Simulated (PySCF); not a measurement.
# MnH₄O₄+: ligand-field states, part 2 of 2

PySCF 2.14.0. Atoms count from 0. The steps go on from the part before.

## 6. Ligand-field states: state-averaged CASSCF (angle to the S4 axis at 65°)

What the job is given:

```
{"job": {"kind": "lf", "basis": {"metal": "x2c-TZVPall", "ligand": "x2c-SVPall"}, "nevpt": true, "reuse": true}, "charge": 1, "metal": "Mn", "open_shell": "d2"}
Mn     0.000000     0.000000     0.000000
O      1.063822     1.063822     0.701546
H      0.844199     1.975569     0.929760
O     -1.063822    -1.063822     0.701546
H     -0.844199    -1.975569     0.929760
O     -1.063822     1.063822    -0.701546
H     -1.975569     0.844199    -0.929760
O      1.063822    -1.063822    -0.701546
H      1.975569    -0.844199    -0.929760
```

With the program's defaults for keys left out, this is: state-averaged CASSCF of the metal d shell, SC-NEVPT2 on the averaged canonical orbitals, state-interaction spin-orbit coupling.

The log of the run:

```text
basis functions 124, electrons 60, active (2e, 5o)
start from the orbitals of the previous structure
stage 1: DIIS on the effective Fock matrix, level shift 0.30
cycle   1  E = -1456.7042358987  dE = -1.457e+03  max|g| = 1.282e+00
cycle   2  E = -1458.2619122207  dE = -1.558e+00  max|g| = 3.506e-01
cycle   3  E = -1458.2513746608  dE =  1.054e-02  max|g| = 4.036e-01
cycle   4  E = -1458.3859472940  dE = -1.346e-01  max|g| = 1.113e-01
cycle   5  E = -1458.4043701252  dE = -1.842e-02  max|g| = 6.283e-02
cycle   6  E = -1458.3882980092  dE =  1.607e-02  max|g| = 1.543e-01
cycle   7  E = -1458.3377678382  dE =  5.053e-02  max|g| = 3.216e-01
cycle   8  E = -1458.2657115571  dE =  7.206e-02  max|g| = 4.617e-01
cycle   9  E = -1458.0743626238  dE =  1.913e-01  max|g| = 7.183e-01
cycle  10  E = -1457.5652399610  dE =  5.091e-01  max|g| = 1.156e+00
cycle  11  E = -1456.5240815650  dE =  1.041e+00  max|g| = 1.601e+00
cycle  12  E = -1454.9658671142  dE =  1.558e+00  max|g| = 2.326e+00
cycle  13  E = -1453.3063425491  dE =  1.660e+00  max|g| = 2.957e+00
cycle  14  E = -1452.0800787537  dE =  1.226e+00  max|g| = 2.799e+00
cycle  15  E = -1451.3675712764  dE =  7.125e-01  max|g| = 2.664e+00
stage 2: quasi-Newton rotations from the point of smallest gradient
cycle  17  E = -1458.4052548640  dE = -8.847e-04  max|g| = 7.734e-02
cycle  18  E = -1458.4098014150  dE = -4.547e-03  max|g| = 3.368e-02
cycle  19  E = -1458.4102503981  dE = -4.490e-04  max|g| = 8.318e-03
cycle  20  E = -1458.4103253798  dE = -7.498e-05  max|g| = 4.645e-03
cycle  21  E = -1458.4103555899  dE = -3.021e-05  max|g| = 8.740e-04
cycle  22  E = -1458.4103584906  dE = -2.901e-06  max|g| = 5.977e-04
cycle  23  E = -1458.4103599072  dE = -1.417e-06  max|g| = 2.087e-04
cycle  24  E = -1458.4103601125  dE = -2.053e-07  max|g| = 9.194e-05
cycle  25  E = -1458.4103601475  dE = -3.505e-08  max|g| = 4.372e-05
cycle  26  E = -1458.4103601596  dE = -1.201e-08  max|g| = 2.238e-05
cycle  27  E = -1458.4103601612  dE = -1.621e-09  max|g| = 1.050e-05
cycle  28  E = -1458.4103601616  dE = -4.420e-10  max|g| = 6.142e-06
converged average energy = -1458.4103601616

 mult deg   label        CASSCF/cm-1   NEVPT2/cm-1
   3   1   3B                  0.0           0.0
   1   1   1A              13556.7        9136.1
   1   1   1B              13785.6       12339.6
   3   2   3E              10347.3       12691.6
   1   2   1E              23501.1       22633.2
   1   1   1A              24342.1       23779.0
   3   2   3E              20725.2       24873.3
   3   1   3A              23222.8       29992.2
   1   2   1E              28666.9       31389.3
   3   1   3A              36548.3       36026.5
   3   1   3B              29142.7       37036.2
   1   1   1B              34362.5       38038.3
   1   1   1A              41215.5       40086.6
   1   1   1B              37896.3       40118.0
   1   1   1B              44856.9       46453.1
   1   1   1A              48133.9       47192.3
   3   2   3E              43400.9       47567.8
   1   2   1E              54255.4       55207.1
   1   1   1A              77310.0       72797.9

spin-orbit levels / cm-1
      0.00  x1  3B 1.00
      2.74  x2  3B 1.00
   9111.75  x1  1A 0.99
  12183.50  x1  1B 0.74 3E 0.26
  12641.06  x1  3E 1.00
  12708.14  x1  3E 1.00
  12708.25  x1  3E 1.00
  12776.82  x1  3E 1.00
  12787.42  x1  3E 0.74 1B 0.26
  12801.54  x1  3E 0.99
  22643.55  x1  1E 1.00
  22643.69  x1  1E 1.00
  23716.37  x1  1A 0.94 3E 0.06
  24879.75  x1  3E 1.00
  24879.82  x1  3E 1.00
  24887.46  x1  3E 1.00
  24888.24  x1  3E 1.00
  24889.58  x1  3E 1.00
  24943.68  x1  3E 0.94 1A 0.06
  29991.13  x2  3A 0.98
  30030.37  x1  3A 1.00
  31434.41  x1  1E 0.98
  31434.52  x1  1E 0.98
  36041.09  x1  3A 1.00
  36043.94  x2  3A 1.00
  37047.65  x1  3B 1.00
  37050.80  x2  3B 1.00
  38067.75  x1  1B 1.00
  40098.80  x1  1A 1.00
  40124.90  x1  1B 1.00
```

It took 5.3 s on 1 thread of AMD EPYC 9R14, shared host; peak memory 0.29 GiB.

Warnings kept with the result: strongly covalent, metal-shell active space is small for this complex.

In short:

```
             quantity     value
spin-orbit constant ζ  281 cm⁻¹
```

Powder susceptibility:

```
T (K)  χT (cm³ K/mol)  μ(eff)
    2           0.750    2.45
   20           0.953    2.76
  100           0.960    2.77
  300           0.970    2.79
```

## 7. Ligand-field states: state-averaged CASSCF (angle to the S4 axis at 72°)

What the job is given:

```
{"job": {"kind": "lf", "basis": {"metal": "x2c-TZVPall", "ligand": "x2c-SVPall"}, "nevpt": true, "reuse": true}, "charge": 1, "metal": "Mn", "open_shell": "d2"}
Mn     0.000000     0.000000     0.000000
O      1.116348     1.116348     0.512968
H      0.913811     2.045182     0.679837
O     -1.116348    -1.116348     0.512968
H     -0.913811    -2.045182     0.679837
O     -1.116348     1.116348    -0.512968
H     -2.045182     0.913811    -0.679837
O      1.116348    -1.116348    -0.512968
H      2.045182    -0.913811    -0.679837
```

With the program's defaults for keys left out, this is: state-averaged CASSCF of the metal d shell, SC-NEVPT2 on the averaged canonical orbitals, state-interaction spin-orbit coupling.

The log of the run:

```text
basis functions 124, electrons 60, active (2e, 5o)
start from the orbitals of the previous structure
stage 1: DIIS on the effective Fock matrix, level shift 0.30
cycle   1  E = -1455.2810275978  dE = -1.455e+03  max|g| = 1.713e+00
cycle   2  E = -1457.9318343097  dE = -2.651e+00  max|g| = 5.747e-01
cycle   3  E = -1457.6049178873  dE =  3.269e-01  max|g| = 1.006e+00
cycle   4  E = -1458.2625936391  dE = -6.577e-01  max|g| = 3.133e-01
cycle   5  E = -1458.3660333537  dE = -1.034e-01  max|g| = 8.079e-02
cycle   6  E = -1458.3747738043  dE = -8.740e-03  max|g| = 5.898e-02
cycle   7  E = -1458.3683449762  dE =  6.429e-03  max|g| = 1.008e-01
cycle   8  E = -1458.3480960946  dE =  2.025e-02  max|g| = 1.981e-01
cycle   9  E = -1458.2461906056  dE =  1.019e-01  max|g| = 4.903e-01
cycle  10  E = -1457.9801395383  dE =  2.661e-01  max|g| = 6.577e-01
cycle  11  E = -1457.6426106432  dE =  3.375e-01  max|g| = 8.315e-01
cycle  12  E = -1457.1955278326  dE =  4.471e-01  max|g| = 1.316e+00
cycle  13  E = -1456.3144238681  dE =  8.811e-01  max|g| = 1.989e+00
cycle  14  E = -1454.9580062146  dE =  1.356e+00  max|g| = 1.809e+00
cycle  15  E = -1453.4344913805  dE =  1.524e+00  max|g| = 2.174e+00
stage 2: quasi-Newton rotations from the point of smallest gradient
cycle  18  E = -1458.3764009843  dE = -1.627e-03  max|g| = 3.678e-02
cycle  19  E = -1458.3780693593  dE = -1.668e-03  max|g| = 1.658e-02
cycle  20  E = -1458.3782570371  dE = -1.877e-04  max|g| = 6.786e-03
cycle  21  E = -1458.3783080963  dE = -5.106e-05  max|g| = 8.723e-04
cycle  22  E = -1458.3783109896  dE = -2.893e-06  max|g| = 5.020e-04
cycle  23  E = -1458.3783117001  dE = -7.105e-07  max|g| = 2.169e-04
cycle  24  E = -1458.3783118896  dE = -1.895e-07  max|g| = 1.152e-04
cycle  25  E = -1458.3783119247  dE = -3.514e-08  max|g| = 5.349e-05
cycle  26  E = -1458.3783119352  dE = -1.048e-08  max|g| = 2.455e-05
cycle  27  E = -1458.3783119371  dE = -1.867e-09  max|g| = 1.428e-05
cycle  28  E = -1458.3783119381  dE = -1.001e-09  max|g| = 8.863e-06
converged average energy = -1458.3783119381

 mult deg   label        CASSCF/cm-1   NEVPT2/cm-1
   3   1   3B                  0.0           0.0
   1   1   1A              13764.8       11529.4
   1   1   1B              13918.2       12713.1
   3   2   3E               8392.1       13484.6
   1   1   1A              23433.5       21862.2
   3   2   3E              17639.4       22687.0
   1   2   1E              21408.8       23489.0
   1   2   1E              25196.0       28889.5
   3   1   3A              19060.0       28925.3
   1   1   1B              29248.1       35586.0
   1   1   1B              34232.9       38224.9
   3   1   3B              34146.6       43282.4
   3   1   3A              42857.6       44870.1
   1   1   1A              45801.1       45349.1
   1   1   1A              48665.3       49997.7
   1   1   1B              48914.5       53183.5
   3   2   3E              47041.4       54507.2
   1   2   1E              57479.1       62004.7
   1   1   1A              88263.4       88945.5

spin-orbit levels / cm-1
      0.00  x1  3B 1.00
      2.45  x2  3B 1.00
  11472.57  x1  1A 0.97
  12639.99  x1  1B 0.92 3E 0.08
  13442.15  x1  3E 1.00
  13498.68  x1  3E 1.00
  13498.78  x1  3E 1.00
  13500.56  x1  3E 0.92 1B 0.08
  13557.38  x1  3E 1.00
  13611.13  x1  3E 0.97
  21819.13  x1  1A 0.94 3E 0.06
  22694.29  x1  3E 1.00
  22694.37  x1  3E 1.00
  22698.90  x1  3E 1.00
  22705.06  x1  3E 1.00
  22713.98  x1  3E 1.00
  22737.63  x1  3E 0.94 1A 0.06
  23495.71  x1  1E 1.00
  23495.84  x1  1E 1.00
  28745.97  x1  1E 0.57 3A 0.43
  28746.03  x1  1E 0.57 3A 0.43
  28959.48  x1  3A 1.00
  29117.69  x1  3A 0.57 1E 0.43
  29117.74  x1  3A 0.57 1E 0.43
  35610.66  x1  1B 1.00
  38243.82  x1  1B 1.00
  43294.06  x1  3B 1.00
  43294.08  x2  3B 1.00
  44870.13  x1  3A 0.98
  44882.75  x2  3A 1.00
```

It took 5.5 s on 1 thread of AMD EPYC 9R14, shared host; peak memory 0.29 GiB.

Warnings kept with the result: strongly covalent, metal-shell active space is small for this complex.

From this job:

```
             quantity     value
spin-orbit constant ζ  287 cm⁻¹
```

Powder susceptibility:

```
T (K)  χT (cm³ K/mol)  μ(eff)
    2           0.786    2.51
   20           0.955    2.76
  100           0.962    2.77
  300           0.973    2.79
```

## 8. Ligand-field states: state-averaged CASSCF (angle to the S4 axis at 80°)

What the job is given:

```
{"job": {"kind": "lf", "basis": {"metal": "x2c-TZVPall", "ligand": "x2c-SVPall"}, "nevpt": true, "reuse": true}, "charge": 1, "metal": "Mn", "open_shell": "d2"}
Mn     0.000000     0.000000     0.000000
O      1.155965     1.155965     0.288256
H      0.966316     2.097687     0.382026
O     -1.155965    -1.155965     0.288256
H     -0.966316    -2.097687     0.382026
O     -1.155965     1.155965    -0.288256
H     -2.097687     0.966316    -0.382026
O      1.155965    -1.155965    -0.288256
H      2.097687    -0.966316    -0.382026
```

Level: state-averaged CASSCF of the metal d shell, SC-NEVPT2 on the averaged canonical orbitals, state-interaction spin-orbit coupling.

The log of the run:

```text
basis functions 124, electrons 60, active (2e, 5o)
start from the orbitals of the previous structure
stage 1: DIIS on the effective Fock matrix, level shift 0.30
cycle   1  E = -1454.4417540388  dE = -1.454e+03  max|g| = 2.074e+00
cycle   2  E = -1457.6382547281  dE = -3.197e+00  max|g| = 7.156e-01
cycle   3  E = -1457.2829956234  dE =  3.553e-01  max|g| = 1.325e+00
cycle   4  E = -1458.2584646048  dE = -9.755e-01  max|g| = 1.295e-01
cycle   5  E = -1458.2971798300  dE = -3.872e-02  max|g| = 2.049e-01
cycle   6  E = -1458.2957641373  dE =  1.416e-03  max|g| = 1.810e-01
cycle   7  E = -1458.3169588620  dE = -2.119e-02  max|g| = 9.524e-02
cycle   8  E = -1458.3310015346  dE = -1.404e-02  max|g| = 9.026e-02
cycle   9  E = -1458.2986456339  dE =  3.236e-02  max|g| = 2.296e-01
cycle  10  E = -1458.0920324941  dE =  2.066e-01  max|g| = 5.589e-01
cycle  11  E = -1457.6416770602  dE =  4.504e-01  max|g| = 8.266e-01
cycle  12  E = -1456.8902192249  dE =  7.515e-01  max|g| = 1.127e+00
cycle  13  E = -1455.7033012287  dE =  1.187e+00  max|g| = 1.862e+00
cycle  14  E = -1454.2170554523  dE =  1.486e+00  max|g| = 2.767e+00
cycle  15  E = -1452.8092382258  dE =  1.408e+00  max|g| = 2.760e+00
stage 2: quasi-Newton rotations from the point of smallest gradient
cycle  18  E = -1458.3354042537  dE = -4.403e-03  max|g| = 1.882e-02
cycle  19  E = -1458.3359726864  dE = -5.684e-04  max|g| = 6.674e-03
cycle  20  E = -1458.3361128572  dE = -1.402e-04  max|g| = 2.728e-03
cycle  21  E = -1458.3361449838  dE = -3.213e-05  max|g| = 1.495e-03
cycle  22  E = -1458.3361553546  dE = -1.037e-05  max|g| = 7.244e-04
cycle  23  E = -1458.3361583678  dE = -3.013e-06  max|g| = 4.146e-04
cycle  24  E = -1458.3361590136  dE = -6.458e-07  max|g| = 2.037e-04
cycle  25  E = -1458.3361591456  dE = -1.320e-07  max|g| = 9.518e-05
cycle  26  E = -1458.3361591809  dE = -3.534e-08  max|g| = 4.263e-05
cycle  27  E = -1458.3361591905  dE = -9.527e-09  max|g| = 2.915e-05
cycle  28  E = -1458.3361591935  dE = -3.025e-09  max|g| = 1.788e-05
cycle  29  E = -1458.3361591945  dE = -9.975e-10  max|g| = 8.060e-06
converged average energy = -1458.3361591945

 mult deg   label        CASSCF/cm-1   NEVPT2/cm-1
   3   1   3B                  0.0           0.0
   1   1   1A              13607.0       12095.4
   1   1   1B              14476.0       13670.4
   3   2   3E               7084.1       17601.2
   3   2   3E              15039.1       23451.3
   1   1   1A              23963.3       24036.0
   1   2   1E              19229.2       26914.2
   1   2   1E              22373.6       29578.8
   3   1   3A              15908.2       31751.3
   1   1   1B              25565.2       36879.2
   1   1   1B              31601.9       41032.0
   1   1   1A              44184.3       46562.8
   3   1   3B              38298.4       50179.8
   3   1   3A              49865.4       57390.2
   1   1   1B              53136.3       60801.5
   1   1   1A              55995.0       63100.4
   3   2   3E              51439.4       65364.1
   1   2   1E              61131.9       72543.4
   1   1   1A              99840.2      108710.2

spin-orbit levels / cm-1
      0.00  x1  3B 1.00
      1.41  x2  3B 1.00
  12073.70  x1  1A 0.99
  13648.92  x1  1B 1.00
  17571.60  x1  3E 1.00
  17575.41  x1  3E 1.00
  17609.01  x1  3E 1.00
  17609.10  x1  3E 1.00
  17647.37  x1  3E 1.00
  17661.98  x1  3E 0.99
  23430.33  x1  3E 0.95 1A 0.05
  23456.64  x1  3E 1.00
  23456.72  x1  3E 1.00
  23457.85  x1  3E 1.00
  23471.99  x1  3E 1.00
  23472.45  x1  3E 1.00
  24073.76  x1  1A 0.95 3E 0.05
  26912.71  x1  1E 1.00
  26912.76  x1  1E 1.00
  29587.24  x1  1E 1.00
  29587.26  x1  1E 1.00
  31778.98  x1  3A 1.00
  31790.38  x2  3A 0.99
  36898.87  x1  1B 1.00
  41049.14  x1  1B 1.00
  46585.49  x1  1A 1.00
  50189.42  x2  3B 1.00
  50189.58  x1  3B 1.00
  57397.91  x1  3A 1.00
  57398.33  x2  3A 1.00
```

It took 5 s on 1 thread of AMD EPYC 9R14, shared host; peak memory 0.29 GiB.

Warnings kept with the result: strongly covalent, metal-shell active space is small for this complex.

Key values:

```
             quantity     value
spin-orbit constant ζ  295 cm⁻¹
```

Powder susceptibility:

```
T (K)  χT (cm³ K/mol)  μ(eff)
    2           0.904    2.69
   20           0.966    2.78
  100           0.971    2.79
  300           0.979    2.80
```

## 9. Ligand-field states: state-averaged CASSCF (angle to the S4 axis at 90°)

What the job is given:

```
{"job": {"kind": "lf", "basis": {"metal": "x2c-TZVPall", "ligand": "x2c-SVPall"}, "nevpt": true, "reuse": true}, "charge": 1, "metal": "Mn", "open_shell": "d2"}
Mn     0.000000     0.000000     0.000000
O      1.173797     1.173797     0.000000
H      0.989949     2.121320     0.000000
O     -1.173797    -1.173797     0.000000
H     -0.989949    -2.121320     0.000000
O     -1.173797     1.173797     0.000000
H     -2.121320     0.989949     0.000000
O      1.173797    -1.173797     0.000000
H      2.121320    -0.989949     0.000000
```

Level: state-averaged CASSCF of the metal d shell, SC-NEVPT2 on the averaged canonical orbitals, state-interaction spin-orbit coupling.

The log of the run:

```text
basis functions 124, electrons 60, active (2e, 5o)
start from the orbitals of the previous structure
stage 1: DIIS on the effective Fock matrix, level shift 0.30
cycle   1  E = -1452.7387508599  dE = -1.453e+03  max|g| = 2.070e+00
cycle   2  E = -1455.8463791595  dE = -3.108e+00  max|g| = 1.265e+00
cycle   3  E = -1456.0494149617  dE = -2.030e-01  max|g| = 2.094e+00
cycle   4  E = -1458.2184519202  dE = -2.169e+00  max|g| = 2.569e-01
cycle   5  E = -1458.2309168852  dE = -1.246e-02  max|g| = 3.287e-01
cycle   6  E = -1458.1621220830  dE =  6.879e-02  max|g| = 4.611e-01
cycle   7  E = -1458.1473307159  dE =  1.479e-02  max|g| = 3.915e-01
cycle   8  E = -1458.0793070518  dE =  6.802e-02  max|g| = 4.493e-01
cycle   9  E = -1458.0588533571  dE =  2.045e-02  max|g| = 4.667e-01
cycle  10  E = -1458.0033889912  dE =  5.546e-02  max|g| = 5.079e-01
cycle  11  E = -1457.9402234558  dE =  6.317e-02  max|g| = 5.606e-01
cycle  12  E = -1457.8796609140  dE =  6.056e-02  max|g| = 5.906e-01
cycle  13  E = -1457.8852065776  dE = -5.546e-03  max|g| = 5.422e-01
cycle  14  E = -1458.0109139522  dE = -1.257e-01  max|g| = 4.760e-01
cycle  15  E = -1458.1257569561  dE = -1.148e-01  max|g| = 3.817e-01
stage 2: quasi-Newton rotations from the point of smallest gradient
cycle  17  E = -1458.2473948182  dE = -2.894e-02  max|g| = 3.049e-01
cycle  18  E = -1458.2925122350  dE = -4.512e-02  max|g| = 1.552e-01
cycle  19  E = -1458.3054581996  dE = -1.295e-02  max|g| = 3.224e-02
cycle  20  E = -1458.3068916937  dE = -1.433e-03  max|g| = 2.026e-02
cycle  21  E = -1458.3075176826  dE = -6.260e-04  max|g| = 1.156e-02
cycle  22  E = -1458.3078136865  dE = -2.960e-04  max|g| = 3.794e-03
cycle  23  E = -1458.3078428726  dE = -2.919e-05  max|g| = 2.149e-03
cycle  24  E = -1458.3078577349  dE = -1.486e-05  max|g| = 8.342e-04
cycle  25  E = -1458.3078611767  dE = -3.442e-06  max|g| = 4.445e-04
cycle  26  E = -1458.3078621681  dE = -9.914e-07  max|g| = 4.203e-04
cycle  27  E = -1458.3078624908  dE = -3.227e-07  max|g| = 2.339e-04
cycle  28  E = -1458.3078625826  dE = -9.179e-08  max|g| = 1.047e-04
cycle  29  E = -1458.3078626095  dE = -2.693e-08  max|g| = 2.632e-05
cycle  30  E = -1458.3078626111  dE = -1.604e-09  max|g| = 1.361e-05
cycle  31  E = -1458.3078626115  dE = -3.445e-10  max|g| = 5.163e-06
converged average energy = -1458.3078626115

 mult deg   label        CASSCF/cm-1   NEVPT2/cm-1
   3   1   3Bg                 0.0           0.0
   1   1   1Ag             13893.2       10485.9
   1   1   1Bg             15304.2       14651.4
   3   2   3Eg              6671.3       22615.6
   3   2   3Eg             13798.0       27206.0
   1   1   1Ag             25711.1       28996.0
   1   2   1Eg             16918.8       29348.5
   1   2   1Eg             21347.2       35096.6
   3   1   3Ag             15299.9       37488.7
   1   1   1Bg             24357.6       40920.2
   1   1   1Bg             31563.5       46629.9
   1   1   1Ag             43971.1       50223.7
   3   1   3Bg             40059.8       54554.4
   1   1   1Bg             55184.4       65826.2
   3   1   3Ag             54439.1       68162.3
   1   1   1Ag             60699.1       74110.7
   3   2   3Eg             54725.2       75702.2
   1   2   1Eg             63848.0       82484.3
   1   1   1Ag            107040.1      123875.2

spin-orbit levels / cm-1
      0.00  x1  3Bg 1.00
      0.68  x2  3Bg 1.00
  10477.69  x1  1Ag 1.00
  14637.32  x1  1Bg 1.00
  22615.48  x1  3Eg 1.00
  22615.82  x1  3Eg 1.00
  22619.64  x1  3Eg 1.00
  22619.67  x1  3Eg 1.00
  22621.89  x1  3Eg 1.00
  22623.33  x1  3Eg 1.00
  27182.22  x1  3Eg 1.00
  27193.23  x1  3Eg 1.00
  27205.78  x1  3Eg 1.00
  27205.80  x1  3Eg 1.00
  27237.51  x1  3Eg 0.99
  27256.22  x1  3Eg 1.00
  29007.47  x1  1Ag 0.99
  29355.07  x1  1Eg 1.00
  29355.17  x1  1Eg 1.00
  35105.28  x1  1Eg 1.00
  35105.38  x1  1Eg 1.00
  37511.08  x1  3Ag 1.00
  37515.34  x2  3Ag 1.00
  40936.70  x1  1Bg 1.00
  46644.61  x1  1Bg 1.00
  50245.78  x1  1Ag 1.00
  54563.10  x2  3Bg 1.00
  54563.60  x1  3Bg 1.00
  65824.75  x1  1Bg 1.00
  68166.66  x1  3Ag 1.00
```

Run time: 5.5 s. Hardware: 1 thread of AMD EPYC 9R14, shared host; peak memory 0.29 GiB.

Warnings kept with the result: strongly covalent, metal-shell active space is small for this complex.

From this job:

```
             quantity     value
spin-orbit constant ζ  300 cm⁻¹
```

Powder susceptibility:

```
T (K)  χT (cm³ K/mol)  μ(eff)
    2           0.959    2.77
   20           0.974    2.79
  100           0.977    2.79
  300           0.984    2.81
```

## 10. The runs side by side

From the NEVPT2 states (cm⁻¹; the spread is that of the fitted one-electron ligand-field levels):

```
step                     setting  ground state    next state  orbital spread  Racah B    ζ  μ(eff), 300 K
   2                    as given            3B    1A at 5204           24847      812  276           2.79
   3  angle to the S4 axis at 45            3B    1A at 4171           28635      661  272           2.80
   4  angle to the S4 axis at 50            3B    1A at 4154           25273      748  274           2.79
   5  angle to the S4 axis at 60            3B    1A at 7089           28882      790  278           2.79
   6  angle to the S4 axis at 65            3B    1A at 9136           33106      736  281           2.79
   7  angle to the S4 axis at 72            3B   1A at 11529           39408      748  287           2.79
   8  angle to the S4 axis at 80            3B   1A at 12095           46760      765  295           2.80
   9  angle to the S4 axis at 90           3Bg  1Ag at 10486           55116      818  300           2.81
```

## 11. Outcome

What follows sums up all 2 parts.

```
                                                         quantity       value
            spin-orbit constant ζ (step 2, state-averaged CASSCF)    276 cm⁻¹
ground multiplicity, μ(eff) at 300 K (step 2, 4 donors at 1.66 Å)  3, 2.79 μB
ground multiplicity, μ(eff) at 300 K (step 3, 4 donors at 1.66 Å)  3, 2.80 μB
ground multiplicity, μ(eff) at 300 K (step 4, 4 donors at 1.66 Å)  3, 2.79 μB
ground multiplicity, μ(eff) at 300 K (step 5, 4 donors at 1.66 Å)  3, 2.79 μB
ground multiplicity, μ(eff) at 300 K (step 6, 4 donors at 1.66 Å)  3, 2.79 μB
ground multiplicity, μ(eff) at 300 K (step 7, 4 donors at 1.66 Å)  3, 2.79 μB
ground multiplicity, μ(eff) at 300 K (step 8, 4 donors at 1.66 Å)  3, 2.80 μB
ground multiplicity, μ(eff) at 300 K (step 9, 4 donors at 1.66 Å)  3, 2.81 μB
```

In words: In step 2 ζ is 59 % of the free ion's 464 cm⁻¹: an effective value, diluted by mixing with the ligands. In step 2, χT goes from 0.86 at 2 K to 0.97 cm³ K/mol at 300 K, as higher levels fill or mix in. The spread of the ligand-field levels runs from 24847 cm⁻¹ (as given) to 55116 cm⁻¹ (angle to the S4 axis at 90); μ(eff) at 300 K: 2.79 to 2.81 μB. The bonding is strongly covalent, and an active space of the metal's shell alone is small for it, so these values are rough.
